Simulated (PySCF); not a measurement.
# Li···C2H2···CHO: magnetic exchange, part 2 of 2

PySCF 2.14.0. Atoms count from 0. The steps go on from the part before.

### Step 4. Magnetic exchange: r2SCAN/def2-SVP

The job: settings as JSON, then the geometry in Å.

```
{"job": {"kind": "bs", "xc": "r2SCAN", "grid": 2, "basis": "def2-SVP", "rks": true}, "charge": 0, "high_spin_multiplicity": 3, "spin_sites": [[[0], 1], [[1, 2, 3], 1]]}
Li     0.012400     0.126200    -3.297000
C      0.012400     0.126200     1.687000
O     -1.058200    -0.370300     1.687000
H      0.983700    -0.386600     1.687000
C     -0.584500     0.126200    -0.441000
C      0.609300     0.126200    -0.441000
H     -1.634200     0.126100    -0.441000
H      1.659000     0.126100    -0.441000
```

Level: r2SCAN/def2-SVP high-spin, broken-symmetry and restricted single points, gas phase.

The log of the run:

```text
high-spin state, multiplicity 3
final grid: 71800 points
cycle   1  E = -198.2944431921  dE =  2.626e-02  |g| = 2.349e-01  |ddm| = 1.162e+00
cycle   2  E = -197.8448419730  dE =  4.496e-01  |g| = 6.554e-01  |ddm| = 1.728e+00
cycle   3  E = -198.3394962181  dE = -4.947e-01  |g| = 9.277e-02  |ddm| = 1.466e+00
cycle   4  E = -198.3416949060  dE = -2.199e-03  |g| = 7.041e-02  |ddm| = 2.701e-01
cycle   5  E = -198.3445293095  dE = -2.834e-03  |g| = 2.682e-02  |ddm| = 1.354e-01
cycle   6  E = -198.3447488293  dE = -2.195e-04  |g| = 1.214e-02  |ddm| = 3.674e-02
cycle   7  E = -198.3448476451  dE = -9.882e-05  |g| = 8.624e-03  |ddm| = 2.937e-02
cycle   8  E = -198.3448907441  dE = -4.310e-05  |g| = 2.347e-03  |ddm| = 1.212e-02
cycle   9  E = -198.3448956635  dE = -4.919e-06  |g| = 5.303e-04  |ddm| = 4.723e-03
cycle  10  E = -198.3448962926  dE = -6.291e-07  |g| = 2.750e-04  |ddm| = 1.741e-03
cycle  11  E = -198.3448965169  dE = -2.244e-07  |g| = 9.041e-05  |ddm| = 1.328e-03
cycle  12  E = -198.3448965474  dE = -3.042e-08  |g| = 4.603e-05  |ddm| = 4.943e-04
cycle  13  E = -198.3448965534  dE = -5.988e-09  |g| = 2.563e-05  |ddm| = 2.196e-04
converged SCF energy = -198.3448965534

broken-symmetry state, M_S = 0, start: spins of the second site flipped
final grid: 71800 points
cycle   1  E = -198.3442048487  dE = -2.466e-03  |g| = 1.180e-02  |ddm| = 2.436e-01
cycle   2  E = -198.3440485910  dE =  1.563e-04  |g| = 1.935e-02  |ddm| = 1.066e-01
cycle   3  E = -198.3443457661  dE = -2.972e-04  |g| = 5.566e-03  |ddm| = 7.142e-02
cycle   4  E = -198.3443474334  dE = -1.667e-06  |g| = 5.254e-03  |ddm| = 9.872e-03
cycle   5  E = -198.3443624458  dE = -1.501e-05  |g| = 1.525e-03  |ddm| = 9.406e-03
cycle   6  E = -198.3443638303  dE = -1.385e-06  |g| = 6.852e-04  |ddm| = 2.691e-03
cycle   7  E = -198.3443641013  dE = -2.710e-07  |g| = 4.037e-04  |ddm| = 1.108e-03
cycle   8  E = -198.3443642235  dE = -1.223e-07  |g| = 2.113e-04  |ddm| = 9.668e-04
cycle   9  E = -198.3443642922  dE = -6.862e-08  |g| = 6.551e-05  |ddm| = 6.371e-04
cycle  10  E = -198.3443643042  dE = -1.202e-08  |g| = 2.714e-05  |ddm| = 3.130e-04
cycle  11  E = -198.3443643056  dE = -1.436e-09  |g| = 1.596e-05  |ddm| = 1.269e-04
converged SCF energy = -198.3443643056

<S^2> high spin = 2.0041, broken symmetry = 0.9727
E(HS) - E(BS) = -116.81 cm-1
J_noodleman = 116.81 cm-1
J_unprojected = 58.41 cm-1
J_yamaguchi = 113.25 cm-1

restricted closed-shell singlet
final grid: 71800 points
cycle   1  E = -196.6080868340  dE =  1.567e+00  |g| = 2.094e+00  |ddm| = 3.389e+00
cycle   2  E = -188.1710220648  dE =  8.437e+00  |g| = 5.195e+00  |ddm| = 7.476e+00
cycle   3  E = -197.8098071019  dE = -9.639e+00  |g| = 1.206e+00  |ddm| = 6.534e+00
cycle   4  E = -198.0909545654  dE = -2.811e-01  |g| = 7.221e-01  |ddm| = 1.993e+00
cycle   5  E = -197.8838894719  dE =  2.071e-01  |g| = 8.199e-01  |ddm| = 3.110e+00
cycle   6  E = -198.2301087240  dE = -3.462e-01  |g| = 3.120e-01  |ddm| = 2.895e+00
cycle   7  E = -198.0298665394  dE =  2.002e-01  |g| = 5.462e-01  |ddm| = 2.775e+00
cycle   8  E = -198.2306094375  dE = -2.007e-01  |g| = 3.103e-01  |ddm| = 2.696e+00
cycle   9  E = -198.0868037767  dE =  1.438e-01  |g| = 4.982e-01  |ddm| = 2.566e+00
cycle  10  E = -198.0682518213  dE =  1.855e-02  |g| = 5.053e-01  |ddm| = 1.244e-01
cycle  11  E = -198.0352060334  dE =  3.305e-02  |g| = 5.189e-01  |ddm| = 2.060e-01
cycle  12  E = -198.1437866968  dE = -1.086e-01  |g| = 4.715e-01  |ddm| = 6.319e-01
cycle  13  E = -198.0129483209  dE =  1.308e-01  |g| = 5.420e-01  |ddm| = 7.572e-01
cycle  14  E = -198.0559255742  dE = -4.298e-02  |g| = 5.230e-01  |ddm| = 2.926e-01
cycle  15  E = -198.0748327277  dE = -1.891e-02  |g| = 5.164e-01  |ddm| = 1.184e-01
cycle  16  E = -198.0256613479  dE =  4.917e-02  |g| = 5.303e-01  |ddm| = 3.288e-01
cycle  17  E = -198.1251912730  dE = -9.953e-02  |g| = 6.004e-01  |ddm| = 2.599e+00
cycle  18  E = -198.1918290143  dE = -6.664e-02  |g| = 3.927e-01  |ddm| = 4.514e-01
cycle  19  E = -198.0542758825  dE =  1.376e-01  |g| = 5.330e-01  |ddm| = 2.686e+00
cycle  20  E = -198.2278297656  dE = -1.736e-01  |g| = 3.108e-01  |ddm| = 2.683e+00
cycle  21  E = -197.9918965199  dE =  2.359e-01  |g| = 5.672e-01  |ddm| = 2.808e+00
cycle  22  E = -197.9648548953  dE =  2.704e-02  |g| = 5.971e-01  |ddm| = 1.741e-01
cycle  23  E = -198.0010713977  dE = -3.622e-02  |g| = 5.552e-01  |ddm| = 2.557e-01
cycle  24  E = -198.0046701234  dE = -3.599e-03  |g| = 5.443e-01  |ddm| = 1.269e-01
cycle  25  E = -198.0453209305  dE = -4.065e-02  |g| = 5.274e-01  |ddm| = 3.003e-01
cycle  26  E = -198.3180519677  dE = -2.727e-01  |g| = 5.646e-02  |ddm| = 2.020e+00
cycle  27  E = -198.0487795739  dE =  2.693e-01  |g| = 5.028e-01  |ddm| = 2.022e+00
cycle  28  E = -198.0926556192  dE = -4.388e-02  |g| = 4.914e-01  |ddm| = 2.676e-01
cycle  29  E = -198.1120668981  dE = -1.941e-02  |g| = 4.786e-01  |ddm| = 1.176e-01
cycle  30  E = -198.2420186274  dE = -1.300e-01  |g| = 3.419e-01  |ddm| = 6.986e-01
cycle  31  E = -198.1249107463  dE =  1.171e-01  |g| = 4.722e-01  |ddm| = 6.325e-01
cycle  32  E = -198.1310817311  dE = -6.171e-03  |g| = 4.690e-01  |ddm| = 3.407e-02
cycle  33  E = -198.2799651752  dE = -1.489e-01  |g| = 2.549e-01  |ddm| = 8.566e-01
cycle  34  E = -198.2708256904  dE =  9.139e-03  |g| = 2.792e-01  |ddm| = 8.253e-02
cycle  35  E = -198.2221975784  dE =  4.863e-02  |g| = 3.316e-01  |ddm| = 1.912e+00
SCF not converged, last energy = -198.2221975784
restart with level shift 0.3
final grid: 71800 points
cycle   1  E = -198.2528307006  dE = -7.787e-02  |g| = 4.389e-01  |ddm| = 1.716e+00
cycle   2  E = -198.2803608551  dE = -2.753e-02  |g| = 3.202e-01  |ddm| = 9.325e-01
cycle   3  E = -198.3134214398  dE = -3.306e-02  |g| = 6.939e-02  |ddm| = 3.842e-01
cycle   4  E = -198.3168603600  dE = -3.439e-03  |g| = 7.542e-02  |ddm| = 2.680e-01
cycle   5  E = -198.3190004880  dE = -2.140e-03  |g| = 4.669e-02  |ddm| = 1.404e-01
cycle   6  E = -198.3197639414  dE = -7.635e-04  |g| = 3.647e-02  |ddm| = 9.691e-02
cycle   7  E = -198.3201886978  dE = -4.248e-04  |g| = 2.960e-02  |ddm| = 6.354e-02
cycle   8  E = -198.3204440331  dE = -2.553e-04  |g| = 2.550e-02  |ddm| = 4.502e-02
cycle   9  E = -198.3205917235  dE = -1.477e-04  |g| = 2.305e-02  |ddm| = 3.324e-02
cycle  10  E = -198.3207706518  dE = -1.789e-04  |g| = 1.707e-02  |ddm| = 2.739e-02
...
cycle  35  E = -198.3210639280  dE = -4.620e-08  |g| = 3.344e-04  |ddm| = 4.111e-04
cycle  36  E = -198.3210639664  dE = -3.849e-08  |g| = 2.734e-04  |ddm| = 3.686e-04
cycle  37  E = -198.3210639916  dE = -2.520e-08  |g| = 2.294e-04  |ddm| = 3.123e-04
cycle  38  E = -198.3210640096  dE = -1.795e-08  |g| = 1.928e-04  |ddm| = 2.663e-04
cycle  39  E = -198.3210640204  dE = -1.081e-08  |g| = 1.719e-04  |ddm| = 2.237e-04
cycle  40  E = -198.3210640280  dE = -7.640e-09  |g| = 1.573e-04  |ddm| = 1.925e-04
cycle  41  E = -198.3210640339  dE = -5.822e-09  |g| = 1.448e-04  |ddm| = 1.665e-04
cycle  42  E = -198.3210640387  dE = -4.840e-09  |g| = 1.317e-04  |ddm| = 1.452e-04
cycle  43  E = -198.3210640426  dE = -3.901e-09  |g| = 1.190e-04  |ddm| = 1.269e-04
cycle  44  E = -198.3210640468  dE = -4.210e-09  |g| = 9.891e-05  |ddm| = 1.168e-04
level shift removed, Fock matrix diagonalised once more
converged SCF energy = -198.3210640468
```

Run time: 45 s. Hardware: 1 thread of Intel Xeon Platinum 8488C (Sapphire Rapids), shared host.

Key values:

| quantity | value |
| --- | --- |
| J (Yamaguchi) | 113 cm⁻¹ |
| low less high spin, projected | 0.6 kcal/mol |
| closed shell less high spin (no spin gap: the broken-symmetry state lies far lower) | 15.0 kcal/mol |

### Step 5. Magnetic exchange: CASSCF and SC-NEVPT2/6-311G** (2,2)

The job, as its differences from that of step 4:

```diff
@@ -1,2 +1,2 @@
-{"job": {"kind": "bs", "xc": "r2SCAN", "grid": 2, "basis": "def2-SVP", "rks": true}, "charge": 0, "high_spin_multiplicity": 3, "spin_sites": [[[0], 1], [[1, 2, 3], 1]]}
+{"job": {"kind": "cas", "basis": "6-311G**", "active": "magnetic", "zfs": true, "x2c": false}, "charge": 0, "high_spin_multiplicity": 3, "spin_sites": [[[0], 1], [[1, 2, 3], 1]]}
 Li     0.012400     0.126200    -3.297000
```

Level: CASSCF and SC-NEVPT2/6-311G** spin states, gas phase.

The log of the run:

```text
start orbitals: natural orbitals of the high-spin HF determinant (converged)
active space: 2 electrons in 2 orbitals, 15 closed; orbitals optimised for multiplicities 3 1
macro   0  E = -197.4791533412  dE =  0.000e+00  |g| = 2.509e-02
macro   1  E = -197.4793550579  dE = -2.017e-04  |g| = 1.515e-02
macro   2  E = -197.4794678046  dE = -1.127e-04  |g| = 1.208e-02
macro   3  E = -197.4795041296  dE = -3.632e-05  |g| = 9.910e-03
macro   4  E = -197.4795212883  dE = -1.716e-05  |g| = 2.906e-03
macro   5  E = -197.4795236358  dE = -2.348e-06  |g| = 1.473e-03
macro   6  E = -197.4795239637  dE = -3.279e-07  |g| = 7.542e-04
macro   7  E = -197.4795240808  dE = -1.171e-07  |g| = 3.156e-04
macro   8  E = -197.4795241213  dE = -4.048e-08  |g| = 1.934e-04
CASSCF converged, mean energy = -197.4795241213
2S+1 = 3  root 0  E(CAS) = -197.47944910  E(NEVPT2) = -198.09615262  occupations 1.000 1.000
2S+1 = 1  root 0  E(CAS) = -197.47959914  E(NEVPT2) = -198.09639986  occupations 1.074 0.926
2S+1 = 1  root 1  E(CAS) = -197.26923667  E(NEVPT2) = -198.00072674  occupations 2.000 0.000
2S+1 = 1  root 2  E(CAS) = -197.12443480  E(NEVPT2) = -197.87763338  occupations 2.000 0.000
D(spin-spin) = -0.0145 cm-1, E/D = 0.048
D(spin-orbit) = 0.0001 cm-1, D(total) = -0.0146 cm-1, E/D = 0.051
```

Wall time 2.9 s (1 thread of Intel Xeon Platinum 8488C (Sapphire Rapids), shared host).

Key values:

| quantity | value |
| --- | --- |
| J (CASSCF) | -16 cm⁻¹ |
| J (NEVPT2) | -27 cm⁻¹ |
| low less high spin (NEVPT2) | -0.2 kcal/mol |
| diradical index y0 | 0.93 |
| zero-field D | -0.015 cm⁻¹ |

### Step 6. Magnetic exchange: CASSCF and SC-NEVPT2/def2-SVP (2,2)

The job: settings as JSON, then the geometry in Å.

```
{"job": {"kind": "cas", "basis": "def2-SVP", "active": "natural", "max": 6, "thr": 0.008, "zfs": false, "fc": false}, "charge": 0, "high_spin_multiplicity": 3, "spin_sites": [[[0], 1], [[1, 2, 3], 1]]}
Li     0.012400     0.126200    -3.297000
C      0.012400     0.126200     1.687000
O     -1.058200    -0.370300     1.687000
H      0.983700    -0.386600     1.687000
C     -0.584500     0.126200    -0.441000
C      0.609300     0.126200    -0.441000
H     -1.634200     0.126100    -0.441000
H      1.659000     0.126100    -0.441000
```

Method: CASSCF and SC-NEVPT2/def2-SVP spin states, gas phase.

The log of the run:

```text
start orbitals: natural orbitals of the high-spin HF determinant (converged)
active space: 2 electrons in 2 orbitals, 15 closed; orbitals optimised for multiplicities 3 1
macro   0  E = -197.2716473037  dE =  0.000e+00  |g| = 2.369e-02
macro   1  E = -197.2718298818  dE = -1.826e-04  |g| = 1.421e-02
macro   2  E = -197.2719257476  dE = -9.587e-05  |g| = 1.061e-02
macro   3  E = -197.2719571174  dE = -3.137e-05  |g| = 8.813e-03
macro   4  E = -197.2719722850  dE = -1.517e-05  |g| = 2.686e-03
macro   5  E = -197.2719744659  dE = -2.181e-06  |g| = 1.384e-03
macro   6  E = -197.2719747732  dE = -3.073e-07  |g| = 7.100e-04
macro   7  E = -197.2719748801  dE = -1.069e-07  |g| = 2.852e-04
macro   8  E = -197.2719749151  dE = -3.502e-08  |g| = 1.726e-04
CASSCF converged, mean energy = -197.2719749151
2S+1 = 3  root 0  E(CAS) = -197.27187556  E(NEVPT2) = -197.85326951  occupations 1.000 1.000
2S+1 = 1  root 0  E(CAS) = -197.27207427  E(NEVPT2) = -197.85356736  occupations 1.080 0.920
```

Wall time 1.2 s (1 thread of Intel Xeon Platinum 8488C (Sapphire Rapids), shared host).

From this job:

| quantity | value |
| --- | --- |
| J (CASSCF) | -22 cm⁻¹ |
| J (NEVPT2) | -33 cm⁻¹ |
| low less high spin (NEVPT2) | -0.2 kcal/mol |
| diradical index y0 | 0.92 |

### Step 7. The levels compared

J for H = −2J S1·S2; the gap is low spin less high spin (projected; unprojected where the broken-symmetry state collapsed; or NEVPT2):

| step | level | geometry | J (cm⁻¹) | gap (kcal/mol) | time |
| --- | --- | --- | --- | --- | --- |
| 2 | CASSCF and SC-NEVPT2/def2-SVP (2,2) | one | -33 | -0.2 | 1.8 s |
| 3 | HF/def2-SVP | one | -17 | -0.1 | 1.1 s |
| 4 | r2SCAN/def2-SVP | one | 113 | 0.6 | 45 s |
| 5 | CASSCF and SC-NEVPT2/6-311G** (2,2) | one | -27 | -0.2 | 2.9 s |
| 6 | CASSCF and SC-NEVPT2/def2-SVP (2,2) | one | -33 | -0.2 | 1.2 s |

CASSCF times leave out a start SCF that an earlier step had already made.

### Step 8. Outcome

What follows sums up all 2 parts.

| quantity | value |
| --- | --- |
| J (CASSCF) (step 2, CASSCF and SC-NEVPT2/def2-SVP (2,2)) | -22 cm⁻¹ |
| J (NEVPT2) (step 2, CASSCF and SC-NEVPT2/def2-SVP (2,2)) | -33 cm⁻¹ |
| low less high spin (NEVPT2) (step 2, CASSCF and SC-NEVPT2/def2-SVP (2,2)) | -0.2 kcal/mol |
| diradical index y0 (step 2, CASSCF and SC-NEVPT2/def2-SVP (2,2)) | 0.92 |
| J | -33 (CASSCF and SC-NEVPT2/def2-SVP (2,2)) to 113 cm⁻¹ (r2SCAN/def2-SVP) |

**Reading.** The levels with a meaningful J disagree on its sign, from -33 to 113 cm⁻¹.
